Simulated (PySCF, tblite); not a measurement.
# C4H6OSeSi: geometry, infrared bands and NMR shifts

Wanted: the infrared bands and NMR shifts of C4H6OSeSi (`O[SiH2]c1cc[se]c1`), by calculation.

Computed with tblite 0.8.0 and PySCF 2.14.0, with density-fitted response routines of our own, on a single molecule in the gas phase. Atoms are numbered from 0 throughout.

## Step 1: The starting structure

13 atoms, charge 0, multiplicity 1; geometry from: force field or distance geometry start.

Bonds of the start (Å): O0–Si1 1.70, Si1–C2 1.86, C2–C3 1.35, C3–C4 1.35, C4–Se5 1.93, Se5–C6 1.97, C6–C2 1.38, O0–H7 0.99, Si1–H8 1.49, Si1–H9 1.44, C3–H10 1.12, C4–H11 1.08, C6–H12 1.07.

## Step 2: Relaxing the molecule with GFN2-xTB

Job settings and geometry (Å):

```
{"job": {"kind": "relax", "xc": "GFN2-xTB", "basis": "xTB"}, "charge": 0, "multiplicity": 1}
O      2.599900     0.729300     0.422200
Si     1.562200    -0.516400    -0.084000
C     -0.192800     0.086400    -0.055700
C     -1.262400    -0.733300     0.052500
C     -2.493600    -0.188300     0.068800
Se    -2.430100     1.727700    -0.119600
C     -0.479100     1.426500    -0.173500
H      3.559300     0.500300     0.316500
H      1.631500    -1.635000     0.897800
H      1.839900    -1.060100    -1.385300
H     -1.132000    -1.845000     0.154900
H     -3.437200    -0.715300     0.150300
H      0.229900     2.223500    -0.262600
```

The run is started by

```bash
OMP_NUM_THREADS=1 python probes_run.py task.json out
```

The driver reads the jobs from task.json and runs them one after another.

Output:

```text
step      E/eV     max force
  0    -560.23950    3.711
  1    -560.54895    1.395
  2    -560.62696    0.744
  3    -560.65673    0.652
  4    -560.66974    0.348
  5    -560.68456    0.309
  6    -560.69261    0.296
  7    -560.70092    0.297
  8    -560.70571    0.174
  9    -560.70779    0.110
 10    -560.70869    0.075
 11    -560.70940    0.078
 12    -560.71029    0.089
 13    -560.71141    0.100
 14    -560.71270    0.110
 15    -560.71398    0.088
 16    -560.71498    0.088
 17    -560.71562    0.066
 18    -560.71611    0.059
 19    -560.71661    0.068
 20    -560.71707    0.063
 21    -560.71752    0.074
 22    -560.71811    0.080
 23    -560.71904    0.122
 24    -560.72027    0.129
 25    -560.72134    0.076
 26    -560.72188    0.053
 27    -560.72211    0.040
 28    -560.72229    0.049
 29    -560.72245    0.034
 30    -560.72254    0.027
 31    -560.72260    0.023
 32    -560.72268    0.035
 33    -560.72278    0.041
 34    -560.72288    0.028
 35    -560.72296    0.018
 36    -560.72302    0.021
 37    -560.72310    0.035
 38    -560.72321    0.044
 39    -560.72333    0.033
 40    -560.72339    0.016
 41    -560.72342    0.016
 42    -560.72346    0.022
 43    -560.72352    0.032
 44    -560.72360    0.034
 45    -560.72371    0.026
 46    -560.72379    0.025
 47    -560.72388    0.026
 48    -560.72399    0.037
 49    -560.72411    0.039
 50    -560.72423    0.026
 51    -560.72430    0.024
 52    -560.72437    0.030
 53    -560.72445    0.032
 54    -560.72456    0.030
 55    -560.72467    0.029
 56    -560.72475    0.022
 57    -560.72481    0.024
 58    -560.72489    0.026
 59    -560.72503    0.038
 60    -560.72527    0.058
 61    -560.72562    0.063
 62    -560.72603    0.064
 63    -560.72644    0.052
 64    -560.72678    0.048
 65    -560.72707    0.044
 66    -560.72730    0.034
 67    -560.72749    0.043
 68    -560.72768    0.053
 69    -560.72795    0.053
 70    -560.72836    0.047
 71    -560.72867    0.034
 72    -560.72882    0.036
 73    -560.72894    0.032
 74    -560.72906    0.031
 75    -560.72920    0.036
 76    -560.72931    0.030
 77    -560.72938    0.021
 78    -560.72941    0.023
 79    -560.72945    0.015
 80    -560.72948    0.014
 81    -560.72949    0.008
```

Hardware: 1 thread of Arm Neoverse N1, shared host.

The steps of the relaxation: (not every step is listed)

```
step  energy from step 0 (eV)  largest force (eV/Å)
   0                   0.0000                3.7112
   1                  -0.3094                1.3952
   2                  -0.3875                0.7436
   3                  -0.4172                0.6519
   4                  -0.4302                0.3476
   5                  -0.4451                0.3092
   6                  -0.4531                0.2962
   7                  -0.4614                0.2965
   8                  -0.4662                0.1735
  14                  -0.4732                0.1101
  20                  -0.4776                0.0633
  26                  -0.4824                0.0526
  32                  -0.4832                0.0346
  38                  -0.4837                0.0440
  44                  -0.4841                0.0343
  50                  -0.4847                0.0257
  56                  -0.4852                0.0220
  62                  -0.4865                0.0639
  68                  -0.4882                0.0529
  74                  -0.4896                0.0308
  76                  -0.4898                0.0296
  77                  -0.4899                0.0212
  78                  -0.4899                0.0235
  79                  -0.4900                0.0151
  80                  -0.4900                0.0139
  81                  -0.4900                0.0085
```

Distances of close pairs at the start and the end, largest changes first:

```
  bond  before (Å)  after (Å)  change (Å)
Se5–C6       1.975      1.856      -0.119
O0–Si1       1.698      1.626      -0.072
 C2–C3       1.352      1.423      +0.071
C4–Se5       1.926      1.856      -0.070
C3–H10       1.124      1.077      -0.047
 O0–H7       0.992      0.952      -0.040
Si1–H9       1.437      1.467      +0.029
Si1–H8       1.490      1.467      -0.023
```

The final coordinates are the input of the step that follows.

## Step 3: Vibrational analysis with GFN2-xTB

Job settings and geometry (Å):

```
{"job": {"kind": "ir", "xc": "GFN2-xTB", "basis": "xTB"}, "charge": 0, "multiplicity": 1}
O      2.508358     0.738425     0.042455
Si     1.585435    -0.599915    -0.003692
C     -0.165222     0.066189    -0.006652
C     -1.307368    -0.781335    -0.039168
C     -2.502866    -0.144636    -0.028160
Se    -2.310226     1.700494     0.025091
C     -0.481010     1.387848     0.028831
H      3.459172     0.688598     0.062942
H      1.830195    -1.434692     1.177001
H      1.856416    -1.372595    -1.220465
H     -1.216660    -1.854412    -0.069853
H     -3.478378    -0.597232    -0.045049
H      0.217766     2.203749     0.058992
```

Output:

```text
mode    cm-1     km/mol
  1      37.9      0.23
  2     113.9      0.97
  3     138.3      3.72
  4     261.2      4.78
  5     268.3     93.67
  6     336.8      3.69
  7     358.9      4.00
  8     481.5     49.73
  9     510.8      5.83
 10     577.5    106.69
 11     603.8     20.97
 12     676.1      6.34
 13     724.9    361.96
 14     734.0      7.27
 15     739.8     67.69
 16     743.4      8.29
 17     800.0     11.94
 18     817.4    363.18
 19     843.7      0.91
 20     869.8     89.85
 21     904.0    154.89
 22    1076.1      4.66
 23    1083.0      0.03
 24    1168.0     25.14
 25    1324.6     44.16
 26    1429.1    122.83
 27    1518.7     55.00
 28    2209.1    460.14
 29    2243.2    212.99
 30    3098.6     17.07
 31    3112.6     33.45
 32    3121.3      8.61
 33    3684.8     18.45
```

Hardware: 1 thread of Arm Neoverse N1, shared host.

The strongest bands and the atoms that carry them (share of the mass-weighted mode):

```
cm⁻¹  km/mol                               atoms
 268    93.7                             H7 88 %
 578   106.7           C2 39 %, H8 13 %, H9 13 %
 725   362.0           H9 33 %, H8 33 %, H7 25 %
 817   363.2           H9 31 %, H8 31 %, H7 22 %
 904   154.9          O0 32 %, Si1 31 %, C3 11 %
1429   122.8  C2 35 %, C3 24 %, C6 23 %, C4 16 %
2209   460.1                    H9 49 %, H8 47 %
2243   213.0                    H8 50 %, H9 48 %
```

## Step 4: Shielding tensors: PBE0/pcSseg-1

Settings changed since step 3:

```diff
@@ -1,2 +1,2 @@
-{"job": {"kind": "ir", "xc": "GFN2-xTB", "basis": "xTB"}, "charge": 0, "multiplicity": 1}
+{"job": {"kind": "nmr", "xc": "PBE0", "basis": "pcSseg-1"}, "charge": 0, "multiplicity": 1}
 O      2.508358     0.738425     0.042455
```

Method: GIAO PBE0/pcSseg-1 NMR shielding, non-relativistic, gas phase.

Output:

```text
coarse grid: 54480 points
cycle   1  E = -2921.2324436461  dE =  1.584e-01  |g| = 1.030e+00  |ddm| = 3.732e+00
cycle   2  E = -2921.0579760045  dE =  1.745e-01  |g| = 1.284e+00  |ddm| = 1.676e+00
cycle   3  E = -2921.3502396725  dE = -2.923e-01  |g| = 2.093e-01  |ddm| = 1.299e+00
cycle   4  E = -2921.3590660866  dE = -8.826e-03  |g| = 6.946e-02  |ddm| = 2.546e-01
cycle   5  E = -2921.3601688990  dE = -1.103e-03  |g| = 3.167e-02  |ddm| = 9.653e-02
cycle   6  E = -2921.3604008324  dE = -2.319e-04  |g| = 3.381e-03  |ddm| = 2.713e-02
cycle   7  E = -2921.3604010787  dE = -2.463e-07  |g| = 2.856e-03  |ddm| = 5.847e-03
final grid: 113272 points
cycle   8  E = -2921.3603901030  dE =  6.468e-06  |g| = 5.615e-03  |ddm| = 8.161e-03
cycle   9  E = -2921.3603637471  dE =  2.636e-05  |g| = 1.123e-02  |ddm| = 1.622e-02
cycle  10  E = -2921.3603987911  dE = -3.504e-05  |g| = 3.397e-04  |ddm| = 1.093e-02
cycle  11  E = -2921.3603988211  dE = -3.001e-08  |g| = 3.147e-05  |ddm| = 3.088e-04
cycle  12  E = -2921.3603988214  dE = -2.574e-10  |g| = 1.553e-05  |ddm| = 5.147e-05
converged SCF energy = -2921.3603988214

GIAO shielding tensors (ppm)
atom      isotropic    diamagn.    paramagn.     s11        s22        s33       span
  0 O      331.784     386.499     -54.715    290.492    322.041    382.818     92.326
  1 Si     380.557     879.315    -498.758    336.535    353.792    451.344    114.809
  2 C       48.468     257.084    -208.616    -23.617     20.333    148.688    172.305
  3 C       51.983     250.932    -198.949    -32.607     41.157    147.401    180.008
  4 C       44.649     256.317    -211.668    -47.901     43.527    138.320    186.221
  5 Se    1130.351    2997.704   -1867.352    766.407   1236.500   1388.147    621.740
  6 C       35.041     252.008    -216.967    -62.515     28.153    139.486    202.001
  7 H       30.686      29.527       1.159     21.532     24.747     45.779     24.246
  8 H       25.990      28.972      -2.982     22.062     24.992     30.916      8.854
  9 H       25.984      28.946      -2.962     22.050     24.985     30.917      8.867
 10 H       24.488      31.095      -6.607     20.786     24.835     27.844      7.058
 11 H       23.948      30.226      -6.278     20.783     23.078     27.983      7.200
 12 H       23.466      30.874      -7.408     19.250     22.187     28.960      9.710
```

Run time: 48 s. Hardware: 1 thread of Arm Neoverse N1, shared host; peak memory 0.76 GiB.

The references, computed at this level on geometries of the same kind, shield at (ppm): ¹H TMS 31.72, ¹³C TMS 186.9, ²⁹Si TMS 349.2, ¹⁷O H2O 336.1, ⁷⁷Se Me2Se 1758. Their shielding less the atom's gives the shift. The references are single molecules in the gas phase, so shifts against H2O, NH3, PH3, H3PO4 or CFCl3 are not on the usual liquid scales and can be off by tens of ppm. Atoms listed in one row are averaged.

```
 atoms                                           environment  σ (ppm)  δ (ppm)
    C6                 aromatic CH next to the ring selenium     35.0    151.9
    C4                 aromatic CH next to the ring selenium     44.6    142.3
    C2                           substituted aromatic carbon     48.5    138.5
    C3                                           aromatic CH     52.0    134.9
   H12  hydrogen on an aromatic CH next to the ring selenium    23.47     8.25
   H11  hydrogen on an aromatic CH next to the ring selenium    23.95     7.77
   H10                            hydrogen on an aromatic CH    24.49     7.23
H8, H9                  hydrogen on a silicon bonded to C, O    25.99     5.73
    H7                    hydrogen on an oxygen bonded to Si    30.69     1.03
    O0                                oxygen bonded to Si, H    331.8      4.3
   Si1                           silicon bonded to C, O, 2 H    380.6    -31.4
   Se5          selenium bonded to 2 C, in a 5-membered ring     1130      628
```

Charges from the same density, by scheme (e):

```
atoms  Mulliken    IAO  Hirshfeld  ESP fit
   O0     -0.56  -0.79      -0.30    -0.77
  Si1      0.88   1.03       0.39     0.66
   C2     -0.34  -0.32      -0.12     0.04
   C3     -0.06  -0.17      -0.08    -0.28
   C4     -0.22  -0.34      -0.10    -0.28
  Se5      0.19   0.38       0.14     0.11
   C6     -0.20  -0.32      -0.09    -0.34
```

Mayer bond orders: O0–Si1 1.03, Si1–C2 0.86, C2–C3 1.23, C3–C4 1.60, C4–Se5 1.19, Se5–C6 1.21, C6–C2 1.56.

Ring of atoms C2, C3, C4, Se5, C6: NICS(0) -12.1, NICS(1) -11.2, NICS(1)zz -25.9 ppm (means of both faces).

## Step 5: Summary of results

| quantity | value |
| --- | --- |
| strongest single infrared mode (GFN2-xTB) | 2209 cm⁻¹, 460 km/mol |
| zero-point energy (GFN2-xTB) | 52.3 kcal/mol |
| ¹³C shifts against TMS (PBE0/pcSseg-1) | 151.9, 142.3, 138.5, 134.9 ppm |
| ¹H shifts against TMS (PBE0/pcSseg-1, means over atoms taken as alike) | 8.25, 7.77, 7.23, 5.73, 1.03 ppm |
| ¹⁷O shifts against H2O (PBE0/pcSseg-1) | 4.3 ppm |
| ²⁹Si shifts against TMS (PBE0/pcSseg-1) | -31.4 ppm |
| ⁷⁷Se shifts against Me2Se (PBE0/pcSseg-1) | 628 ppm |

**Reading.** Over 81 steps the energy fell by 0.490 eV; of the close pairs, Se5–C6 changed most, 1.975 to 1.856 Å. No mode is imaginary among the 33: a minimum at this level. The strongest single mode, at 2209 cm⁻¹, moves mainly H9 and H8. GFN2-xTB is a fitted tight-binding method: band positions and strengths are rough. Its intensities can rank the bands wrongly. At PBE0/pcSseg-1: Shielding is most anisotropic at Se5 (span 622 ppm, paramagnetic term -1867 ppm). NICS(1)zz of -26 ppm above the planar ring from C2 marks a diatropic (aromatic) ring current. Spin-orbit coupling is left out, which matters for shieldings and couplings at and beside the heavy atoms.
